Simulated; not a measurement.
# Ga3AsN2: what a guessed cell relaxes into, part 4 of 4

Where does this trial cell of Ga3AsN2 go when cell and atoms are let free?

DFT PBE, scalar-relativistic, plane waves, PAW.

**5. Variant: ecutrho_ratio 6, lower_state_search standard, n_extra_bands 1**

Input file input.yaml:

```yaml
crystal:
  lattice:
    - [-1.7179617995, 1.7179617995, 6.8806264734]
    - [1.7179617995, -1.7179617995, 6.8806264734]
    - [1.7179617995, 1.7179617995, -6.8806264734]
  atoms:
    - { symbol: Ga, position: [0.8157851687, 0.8157851687, 0.0] }
    - { symbol: Ga, position: [0.5, 0.5, 0.0] }
    - { symbol: Ga, position: [0.1842148313, 0.1842148313, 0.0] }
    - { symbol: As, position: [0.0, 0.0, 0.0] }
    - { symbol: "N", position: [0.6744719137, 0.6744719137, 0.0] }
    - { symbol: "N", position: [0.3255280863, 0.3255280863, 0.0] }
basis:
  ecutwfc: 420
  ecutrho_ratio: 6
kpoints:
  mp_grid: { grid: [16, 16, 16] }
hamiltonian:
  xc: pbe
scf:
  occupations: { method: gaussian, width: 0.1 }
  lower_state_search: standard
  n_extra_bands: 1
output:
  forces: true
  eigenvalues: true
  stress: true
```

Command:

```bash
> dft run input.yaml --threads 1 --pin off --max-ram 2560MiB --backend cpu --events-out ev --progress --plain --runs-dir out
```

Standard output, cut to the lines that bear on the results:

```text
Warning: RAYON_NUM_THREADS=1 ignored (pool sized by the plan → 1); use --threads N
[...]
scf.n_extra_bands = 1 over 32 filled bands (N_el = 64.0): the run solves 33 bands
[...]
Pseudopotentials: kind: paw
Pseudopotential: Ga, paw, valence charge 13, recommended cutoff 420 eV (normal), Ga.paw
Pseudopotential: As, paw, valence charge 15, recommended cutoff 420 eV (normal), As.paw
Pseudopotential: N, paw, valence charge 5, recommended cutoff 420 eV (normal), N.paw
[...]
  atom   3  Ga     0.00000000     0.00000000    -0.00299309
  atom   4  As     0.00000000     0.00000000     0.00000000
  atom   5  N      0.00000000     0.00000000    -0.00756721
  atom   6  N      0.00000000     0.00000000     0.00756721
[...]
--- Stress (GPa, compression-positive) ---
       -0.010349       0.000000       0.000000
        0.000000      -0.010349       0.000000
        0.000000       0.000000       0.006864
  P = ⅓ Tr σ = -0.0046 GPa (-0.046 kbar)
--- Band table (eV; the first three rows and the last of 349) ---
[...]
```

It took 56 s on 1 thread of Intel Xeon at 2.70GHz, shared host; peak memory 0.91 GiB.

| run | ending | energy change | pressure (GPa) | gap (eV) | force (eV/Å) | cycles | time |
| --- | --- | --- | --- | --- | --- | --- | --- |
| step 4 | converged | 0 | 0.0 | 0.00 | 0.01 | - | 7.3 min |
| variant | converged | 0.0 meV/atom | 0.0 | 0.00 | 0.01 | 8 | 56 s |

Changing the numerical grids, search for lower states and band count leaves the energy as it was (0.0 meV/atom).

**6. Outcome**

This closing draws on all 4 parts. Changes of volume or cell count from the first structure of part 1.

| quantity | value |
| --- | --- |
| symmetry at the end (tolerance 0.05 Å) | space group I4/mmm (No. 139) |
| conventional cell | a = 3.436 Å, b = 3.436 Å, c = 13.761 Å, α = 90.00°, β = 90.00°, γ = 90.00° |
| volume | 13.54 Å³/atom |
| energy over the elements (uncorrected; H, N, O, F and Cl as molecules) | +0.41 eV/atom |
| gap on the mesh | none (metal) |

The space group I4/mmm (No. 139) is kept, and the volume per atom shrinks by 18.8 % from the first guess. The formation energy is positive, so the separate elements lie lower. No finished test with a distortion of lower symmetry is shown, so the end may be a saddle point.
